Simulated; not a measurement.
# TiTe3: the cost of one run

Computed with an electronic-structure code (DFT PBE, scalar-relativistic, plane waves, PAW, unless a step's input says otherwise).

### Step 1. The system as given

Symmetry: Pm-3m, No. 221, cubic system. Conventional cell: a = 5.230 Å, b = 5.230 Å, c = 5.230 Å, α = 90.00°, β = 90.00°, γ = 90.00°. Ti (site symmetry m-3m) is surrounded by 6 Te at 2.61 Å. Te (site symmetry 4/mmm) is surrounded by 2 Ti at 2.61 Å.

As a file:

```
Ti Te
1.0
     5.22950    0.00000    0.00000
     0.00000    5.22950    0.00000
     0.00000    0.00000    5.22950
Ti Te
1 3
Direct
  0.00000 0.00000 0.00000
  0.50000 0.00000 0.00000
  0.00000 0.50000 0.00000
  0.00000 0.00000 0.50000
```

This is candidate A: ReO3 type (Pm-3m, No. 221).

(A quick probe on a coarse mesh, which set the mesh and smearing, is not shown.)

### Step 3. A loose first relaxation (candidate A)

The input, input.yaml:

```yaml
crystal:
  lattice:
    - [5.2295039346, 0.0, 0.0]
    - [0.0, 5.2295039346, 0.0]
    - [0.0, 0.0, 5.2295039346]
  atoms:
    - { symbol: Ti, position: [0.0, 0.0, 0.0] }
    - { symbol: Te, position: [0.5, 0.0, 0.0] }
    - { symbol: Te, position: [0.0, 0.5, 0.0] }
    - { symbol: Te, position: [0.0, 0.0, 0.5] }
basis:
  ecutwfc: 420
kpoints:
  mp_grid: { grid: [4, 4, 4] }
hamiltonian:
  xc: pbe
scf:
  occupations: { method: gaussian, width: 0.1 }
  lower_state_search: "off"
output:
  forces: true
  stress: true
  eigenvalues: true
relax:
  adjacent_minimum: "off"
  f_tol: 0.04
  max_steps: 70
  cell: { stress_tol: 0.4 }
```

The run is started by

```bash
$ dft run input.yaml --threads 1 --pin off --max-ram 2560MiB --backend cpu --events-out ev --progress --plain --runs-dir out
```

Q: Estimate wall time and peak memory on 1 thread of Arm Neoverse V2, shared host.

About 13 s, with a peak of 0.41 GiB.
